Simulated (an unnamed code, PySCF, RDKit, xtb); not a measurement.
# Solving CH3AlFGe−, step by step, part 2 of 2

Given the formula CH3AlFGe− (charge -1) and nothing else, which arrangement of the atoms is the most stable in the gas at 600 K, and what are its properties?

xtb, the unnamed code and PySCF; isolated molecules. The steps go on from the part before.

## Step 11: c860a at CCSD(T)/def2-SVPD

Contents of input.yaml:

```yaml
crystal:
  periodic: [false, false, false]
  atoms:
    - {symbol: C, position_ang: [0.425180, -1.371916, 0.761189]}
    - {symbol: Al, position_ang: [1.256718, -0.270581, -0.644894]}
    - {symbol: F, position_ang: [-0.289093, -0.428173, -1.626310]}
    - {symbol: Ge, position_ang: [-1.177516, -1.654012, -0.030677]}
    - {symbol: H, position_ang: [0.736814, -1.752189, 1.742795]}
    - {symbol: H, position_ang: [1.508179, 1.318813, -0.380485]}
    - {symbol: H, position_ang: [2.470391, -0.889533, -1.541113]}
basis:
  gaussian: {orbitals: def2-SVPD}
total_charge: -1
correlation: {method: ccsd_t, frozen_orbitals: {Al: 5, H: 0, C: 1, Ge: 9, F: 1}}
```

Run with:

```console
$ dft run input.yaml --threads 2 --pin off --max-ram 4350MiB --events-out events.jsonl --progress --plain --runs-dir runs
```

Output, shortened:

```text
Warning: RAYON_NUM_THREADS=2 ignored (pool sized by the plan → 2); use --threads N
Functional definition: HF
  name "HF"
[...]
1242 factors; integrals over basis functions are off by at most 1.0e-3 eV
[...]
mean field -66829.92052520 eV, -2455.9542803540 hartree, gradient 5.1e-6 eV, S^2 0.000000; 0 other end points of the search recorded, 0 dependent functions left out; unrestricted orbitals would lower it
16 core orbitals not correlated: weight in the atoms' cores, before any rotation towards them, 1.000 or more for the frozen orbitals, at most 0.000 for the correlated occupied ones
reference -66829.92052520 eV, -2455.9542803540 hartree; 16, 16 occupied and 97, 97 virtual orbitals, 1242 factors
second order -17.69120543 eV of doubles, -0.00000000 eV of singles
cycle   1  -17.53418907 eV  change    1.6e-1 eV  update   1.3e-1
[...]
cycle  11  -18.25574006 eV  change    2.6e-5 eV  update   1.9e-5
perturbative correction -0.67121028 eV, -0.0246665227 hartree
Total energy: -66848.84747554 eV, -2456.6498329499 hartree
```

Wall time 23 s (2 threads of AMD EPYC 7R43 (Zen 3), shared host); peak memory 0.76 GiB.

For c860a, c928a the log finds that unrestricted Hartree-Fock orbitals lie lower, a sign to watch the closed-shell reference there.

## Step 12: The ranking

Energies in kcal/mol from c259a; G adds the thermal terms to the CCSD(T)/def2-SVPD + MP2/def2-TZVPPD - MP2/def2-SVPD energy.

```
label                  SMILES     spin  r2SCAN-D4/def2-SVPD, relaxed  HF/def2-SVPD  MP2/def2-SVPD  CCSD(T)/def2-SVPD + MP2/def2-TZVPPD - MP2/def2-SVPD    G  share at equilibrium     T1
c259a     [F][AlH][CH]=[GeH-]  singlet                           0.0           0.0            0.0                                                  0.0  0.0                77.5 %  0.015
c860a   [CH]1[AlH2][F][Ge]1 ‡  singlet                          -1.0           0.2           -1.0                                                 -0.3  2.0                14.5 %  0.015
c928a  [F][Al@@H-]1[CH2][Ge]1  singlet                          -0.6           8.5            2.9                                                  0.6  3.3                 4.7 %  0.016
c796a  [F][Al@@H-]1[CH2][Ge]1  triplet                          -2.5         -10.9            3.3                                                  2.5  3.8                 3.2 %  0.016
```

‡ marks the bonded skeleton alone, with all bonds drawn single: no Lewis structure was assigned that passes a check against the bond lengths.

Lowest found: c259a, `[F][AlH][CH]=[GeH-]`, a singlet of point group Cs. Bond lengths: C1–Al2 1.870 Å, Al2–F3 1.723 Å, C1–Ge4 1.881 Å, C1–H5 1.101 Å, Al2–H6 1.601 Å, Ge4–H7 1.629 Å. Angles: C1–Al2–F3 124.6°, Al2–C1–Ge4 115.2°, C1–Al2–H6 127.5°, F3–Al2–H6 107.9°, Al2–C1–H5 124.3°, Ge4–C1–H5 120.5°, C1–Ge4–H7 98.1°.

```xyz
7

C     1.0763   -1.1742   -0.0932
Al   -0.5903   -0.3472   -0.2788
F    -2.0979   -1.0843    0.1134
Ge    2.5514   -0.1262   -0.6064
H     1.2218   -2.1987    0.2837
H    -0.8908    1.1319   -0.8141
H     3.7253   -1.2102   -0.2873
```

## Step 13: Density, orbitals and dipole (PBE0/def2-TZVPD)

Contents of input.yaml:

```yaml
crystal:
  periodic: [false, false, false]
  atoms:
    - {symbol: C, position_ang: [1.076314, -1.174177, -0.093228]}
    - {symbol: Al, position_ang: [-0.590337, -0.347219, -0.278828]}
    - {symbol: F, position_ang: [-2.097870, -1.084253, 0.113421]}
    - {symbol: Ge, position_ang: [2.551405, -0.126207, -0.606400]}
    - {symbol: H, position_ang: [1.221788, -2.198672, 0.283672]}
    - {symbol: H, position_ang: [-0.890811, 1.131864, -0.814057]}
    - {symbol: H, position_ang: [3.725310, -1.210221, -0.287291]}
basis:
  gaussian: {orbitals: def2-TZVPD}
total_charge: -1
hamiltonian: {xc: pbe0}
output: {forces: true, orbitals: {seedname: orbitals}}
```

Run with:

```console
$ dft run input.yaml --threads 2 --pin off --max-ram 4350MiB --events-out events.jsonl --progress --plain --runs-dir runs
```

Output, shortened:

```text
Warning: RAYON_NUM_THREADS=2 ignored (pool sized by the plan → 2); use --threads N
Functional definition: PBE0
  name "PBE0"
[...]
1244 factors; their error is unknown
[...]
mean field -66907.74817338 eV, -2458.8143936711 hartree, gradient 2.1e-5 eV, S^2 0.000000; 0 other end points of the search recorded, 0 dependent functions left out
[...]
reference -66907.74821776 eV, -2458.8143953021 hartree; 32, 32 occupied and 169, 169 virtual orbitals, 1244 factors
[...]
Atom 2 at    -2.097870    -1.084253     0.113421 Å, force     0.544684     0.274103    -0.144250 eV/Å
Atom 3 at     2.551405    -0.126207    -0.606400 Å, force    -0.120648    -0.096466     0.046560 eV/Å
Atom 4 at     1.221788    -2.198672     0.283672 Å, force    -0.047913     0.339537    -0.125027 eV/Å
Atom 5 at    -0.890811     1.131864    -0.814057 Å, force     0.011913    -0.023479     0.007800 eV/Å
Atom 6 at     3.725310    -1.210221    -0.287291 Å, force     0.033396     0.002240    -0.003589 eV/Å
Dipole moment:     0.007458    -0.034120     0.012538 e Å
```

Run time: 7.5 s. Hardware: 2 threads of AMD EPYC 7R43 (Zen 3), shared host; peak memory 0.55 GiB.

## Step 14: Frequencies after a tight-binding relaxation (GFN2-xTB)

Contents of start.xyz:

```xyz
7
c259a
C      1.076314    -1.174177    -0.093228
Al    -0.590337    -0.347219    -0.278828
F     -2.097870    -1.084253     0.113421
Ge     2.551405    -0.126207    -0.606400
H      1.221788    -2.198672     0.283672
H     -0.890811     1.131864    -0.814057
H      3.725310    -1.210221    -0.287291
```

Run with:

```console
$ xtb start.xyz --gfn 2 --ohess tight --chrg -1
```

Output, shortened:

```text
[...]
         ::                     SUMMARY                     ::
         :::::::::::::::::::::::::::::::::::::::::::::::::::::
         :: total energy             -11.636855289400 Eh    ::
         :: gradient norm              0.000504570974 Eh/a0 ::
         :: HOMO-LUMO gap              2.778940551943 eV    ::
         ::.................................................::
         :: SCC energy               -11.698657037247 Eh    ::
         :: -> isotropic ES            0.147235740833 Eh    ::
         :: -> anisotropic ES          0.011370985655 Eh    ::
         :: -> anisotropic XC         -0.003079923365 Eh    ::
         :: -> dispersion             -0.007205408392 Eh    ::
         :: repulsion energy           0.061801747847 Eh    ::
         :: add. restraining           0.000000000000 Eh    ::
         :: total charge              -1.000000000000 e     ::
         :::::::::::::::::::::::::::::::::::::::::::::::::::::
[...]
          | TOTAL ENERGY              -11.636855289390 Eh   |
          | TOTAL ENTHALPY            -11.603805194604 Eh   |
          | TOTAL FREE ENERGY         -11.643812556380 Eh   |
          | GRADIENT NORM               0.000504578483 Eh/α |
[...]
```

## Step 15: Electronic excitations (TD-CAM-B3LYP/def2-SVPD)

An in-house driver calls PySCF's response routines at TD-CAM-B3LYP/def2-SVPD; it has no typed input.

Output:

```text
coarse grid: 31664 points
cycle   1  E = -2458.7738811964  dE = -7.101e-01  |g| = 7.940e-01  |ddm| = 2.802e+00
cycle   2  E = -2458.6381820287  dE =  1.357e-01  |g| = 1.125e+00  |ddm| = 1.845e+00
cycle   3  E = -2458.9115315815  dE = -2.733e-01  |g| = 5.790e-02  |ddm| = 1.050e+00
cycle   4  E = -2458.9125443892  dE = -1.013e-03  |g| = 3.020e-02  |ddm| = 1.272e-01
cycle   5  E = -2458.9128059683  dE = -2.616e-04  |g| = 1.402e-02  |ddm| = 6.592e-02
cycle   6  E = -2458.9128531736  dE = -4.721e-05  |g| = 2.809e-03  |ddm| = 2.058e-02
cycle   7  E = -2458.9128564879  dE = -3.314e-06  |g| = 5.896e-04  |ddm| = 1.090e-02
final grid: 63856 points
cycle   8  E = -2458.9128452440  dE = -2.491e-07  |g| = 4.971e-04  |ddm| = 2.660e-03
cycle   9  E = -2458.9128452716  dE = -2.762e-08  |g| = 5.598e-04  |ddm| = 1.443e-03
cycle  10  E = -2458.9128453169  dE = -4.530e-08  |g| = 6.596e-05  |ddm| = 5.124e-04
cycle  11  E = -2458.9128453196  dE = -2.684e-09  |g| = 4.869e-05  |ddm| = 2.184e-04
cycle  12  E = -2458.9128453210  dE = -1.356e-09  |g| = 1.377e-05  |ddm| = 1.371e-04
cycle  13  E = -2458.9128453210  dE = -6.276e-11  |g| = 3.305e-06  |ddm| = 2.771e-05
converged SCF energy = -2458.9128453210

Static polarisability (au): isotropic 98.686, principal 74.853 91.396 129.811

Singlet excitations
state   eV       nm        f      main configurations
  1   3.1652    391.7   0.01251   H->L 0.95
  2   4.1029    302.2   0.17996   H-1->L 0.90
  3   4.3995    281.8   0.08250   H-1->L+1 0.84
  4   4.5351    273.4   0.00185   H-2->L 0.88
  5   4.5715    271.2   0.05787   H->L+1 0.82
  6   4.7981    258.4   0.08363   H->L+2 0.82
  7   4.9076    252.6   0.01433   H->L+3 0.92
  8   5.0868    243.7   0.02761   H-1->L+2 0.74, H-1->L+5 0.12

Triplet excitations (Tamm-Dancoff, eV): 2.3110 2.6910 4.0980
```

The roots found:

```
excited state  energy (eV)  strength
            1        3.165    0.0125
            2        4.103    0.1800
            3        4.399    0.0825
            4        4.535    0.0019
            5        4.572    0.0579
            6        4.798    0.0836
            7        4.908    0.0143
            8        5.087    0.0276
```

## Step 16: NMR shieldings (GIAO PBE0/pcSseg-1)

An in-house driver calls PySCF's response routines at GIAO PBE0/pcSseg-1; it has no typed input.

Output:

```text
coarse grid: 31664 points
cycle   1  E = -2458.3213657463  dE = -6.902e-01  |g| = 1.117e+00  |ddm| = 2.665e+00
cycle   2  E = -2457.8862140220  dE =  4.352e-01  |g| = 1.631e+00  |ddm| = 2.115e+00
cycle   3  E = -2458.4692714371  dE = -5.831e-01  |g| = 3.119e-01  |ddm| = 1.812e+00
cycle   4  E = -2458.4995980217  dE = -3.033e-02  |g| = 1.211e-01  |ddm| = 4.652e-01
cycle   5  E = -2458.5026398719  dE = -3.042e-03  |g| = 4.770e-02  |ddm| = 1.220e-01
cycle   6  E = -2458.5030540623  dE = -4.142e-04  |g| = 4.727e-03  |ddm| = 3.626e-02
cycle   7  E = -2458.5030577637  dE = -3.701e-06  |g| = 9.661e-04  |ddm| = 5.210e-03
final grid: 63856 points
cycle   8  E = -2458.5030417478  dE =  3.766e-08  |g| = 1.243e-03  |ddm| = 2.846e-03
cycle   9  E = -2458.5030412339  dE =  5.140e-07  |g| = 1.904e-03  |ddm| = 3.031e-03
cycle  10  E = -2458.5030420601  dE = -8.262e-07  |g| = 3.529e-04  |ddm| = 1.877e-03
cycle  11  E = -2458.5030420970  dE = -3.691e-08  |g| = 3.478e-05  |ddm| = 3.854e-04
cycle  12  E = -2458.5030420973  dE = -3.224e-10  |g| = 6.012e-06  |ddm| = 5.558e-05
converged SCF energy = -2458.5030420973

GIAO shielding tensors (ppm)
atom      isotropic    diamagn.    paramagn.     s11        s22        s33       span
  0 C        9.343     257.158    -247.815   -174.355      5.760    196.626    370.981
  1 Al     380.772     795.472    -414.701    297.282    342.401    502.633    205.351
  2 F      317.697     472.826    -155.129    237.445    349.381    366.264    128.818
  3 Ge     535.756    2756.006   -2220.250   -805.734    816.722   1596.281   2402.015
  4 H       22.170      31.212      -9.042     15.177     23.327     28.007     12.830
  5 H       26.680      29.386      -2.706     23.226     25.345     31.468      8.242
  6 H       22.344      28.693      -6.349     17.777     22.376     26.880      9.103
```

Isotropic shieldings, averaged over atoms that the bond graph makes equivalent (absolute, not shifts):

```
atoms  shielding (ppm)
   C1              9.3
  Al2            380.8
   F3            317.7
  Ge4            535.8
   H5            22.17
   H6            26.68
   H7            22.34
```

## Step 17: One electron fewer at the same geometry (PBE0/def2-TZVPD)

input.yaml: that of step 13 with these lines changed.

```diff
@@ -12,4 +12,4 @@
   gaussian: {orbitals: def2-TZVPD}
-total_charge: -1
+total_charge: 0
 hamiltonian: {xc: pbe0}
-output: {forces: true, orbitals: {seedname: orbitals}}
+magnetization: {spin_polarized: true, initial_magnetization: 1}
```

Run with:

```console
$ dft run input.yaml --threads 2 --pin off --max-ram 4350MiB --events-out events.jsonl --progress --plain --runs-dir runs
```

Output, shortened:

```text
Warning: RAYON_NUM_THREADS=2 ignored (pool sized by the plan → 2); use --threads N
Functional definition: PBE0
  name "PBE0"
[...]
1244 factors; their error is unknown
[...]
mean field -66904.58663868 eV, -2458.6982094139 hartree, gradient 1.3e-5 eV, S^2 0.777111; 4 other end points of the search recorded, 0 dependent functions left out
reference -66904.58667977 eV, -2458.6982109238 hartree; 32, 31 occupied and 169, 170 virtual orbitals, 1244 factors
Total energy: -66904.58667977 eV, -2458.6982109238 hartree
```

Wall time 32 s (2 threads of AMD EPYC 7R43 (Zen 3), shared host); peak memory 1 GiB.

Difference from the parent: 3.16 eV.

## Step 18: The triplet at the same geometry (PBE0/def2-TZVPD)

input.yaml: that of step 17 with these lines changed.

```diff
@@ -1 +1,3 @@
+basis:
+  gaussian: {orbitals: def2-TZVPD}
 crystal:
@@ -10,6 +12,4 @@
     - {symbol: H, position_ang: [3.725310, -1.210221, -0.287291]}
-basis:
-  gaussian: {orbitals: def2-TZVPD}
-total_charge: 0
-hamiltonian: {xc: pbe0}
-magnetization: {spin_polarized: true, initial_magnetization: 1}
+magnetization: {spin_polarized: true, initial_magnetization: 2}
+hamiltonian: {xc: {name: PBE0}}
+total_charge: -1
```

Run with:

```console
$ dft run input.yaml --threads 2 --pin off --max-ram 4350MiB --events-out events.jsonl --progress --plain --runs-dir runs
```

Output, shortened:

```text
Warning: RAYON_NUM_THREADS=2 ignored (pool sized by the plan → 2); use --threads N
Functional definition: PBE0
  name "PBE0"
[...]
1244 factors; their error is unknown
[...]
mean field -66905.45849255 eV, -2458.7302494525 hartree, gradient 9.8e-6 eV, S^2 2.004856; 3 other end points of the search recorded, 0 dependent functions left out
reference -66905.45853725 eV, -2458.7302510952 hartree; 33, 31 occupied and 168, 170 virtual orbitals, 1244 factors
Total energy: -66905.45853725 eV, -2458.7302510952 hartree
```

Wall time 32 s (2 threads of AMD EPYC 7R43 (Zen 3), shared host); peak memory 1 GiB.

It lies 2.29 eV above the singlet.

## Step 19: Summary of results

What follows sums up all 2 parts.

| quantity | value |
| --- | --- |
| lowest structure found | [F][AlH][CH]=[GeH-], singlet, Cs |
| next finalist | [CH]1[AlH2][F][Ge]1 ‡, singlet, 2.0 kcal/mol higher in G |
| share at equilibrium, among the finalists | 77.5 % |
| funnel | 95 starts, 66 minima at GFN2-xTB, 18 screening runs, 6 relaxed, 4 ranked |
| harmonic wavenumbers, lowest and highest (r2SCAN-D4/def2-SVPD) | 56 and 3089 cm⁻¹ |
| rotational constants, same geometry | 0.8107, 0.03724, 0.0356 cm⁻¹ |
| HOMO energy (PBE0/def2-TZVPD) | -1.32 eV |
| LUMO energy (PBE0/def2-TZVPD) | 2.94 eV |
| HOMO–LUMO gap (to an unbound level, set by the basis) (PBE0/def2-TZVPD) | 4.26 eV |
| lowest excitation (TD-CAM-B3LYP/def2-SVPD) | 3.17 eV (f = 0.013) |
| strongest of the states computed, same level | 4.10 eV (f = 0.180) |
| lowest triplet excitation, same level, Tamm-Dancoff | 2.31 eV |
| vertical detachment energy | 3.16 eV |
| vertical triplet less singlet | +2.29 eV |

What this shows: The search ends on `[F][AlH][CH]=[GeH-]`. The margin, 2.0 kcal/mol, is modest. The thermal terms turn the order: in electronic energy alone `[CH]1[AlH2][F][Ge]1` ‡ is lowest. r2SCAN-D4/def2-SVPD, relaxed and HF/def2-SVPD favour the triplet [F][Al@@H-]1[CH2][Ge]1; MP2/def2-SVPD favours the singlet [CH]1[AlH2][F][Ge]1 ‡. 3 minima inside the window were never screened. In an anion, excitations above the detachment energy lie in the continuum and hang on the basis, so they needn't be bound states. The search is not exhaustive (a finite list of starts, one conformer a finalist), so a lower isomer can't be ruled out. Patterns outside the rules of the enumeration were met only by chance.

‡ marks the bonded skeleton alone, with all bonds drawn single: no Lewis structure was assigned that passes a check against the bond lengths.
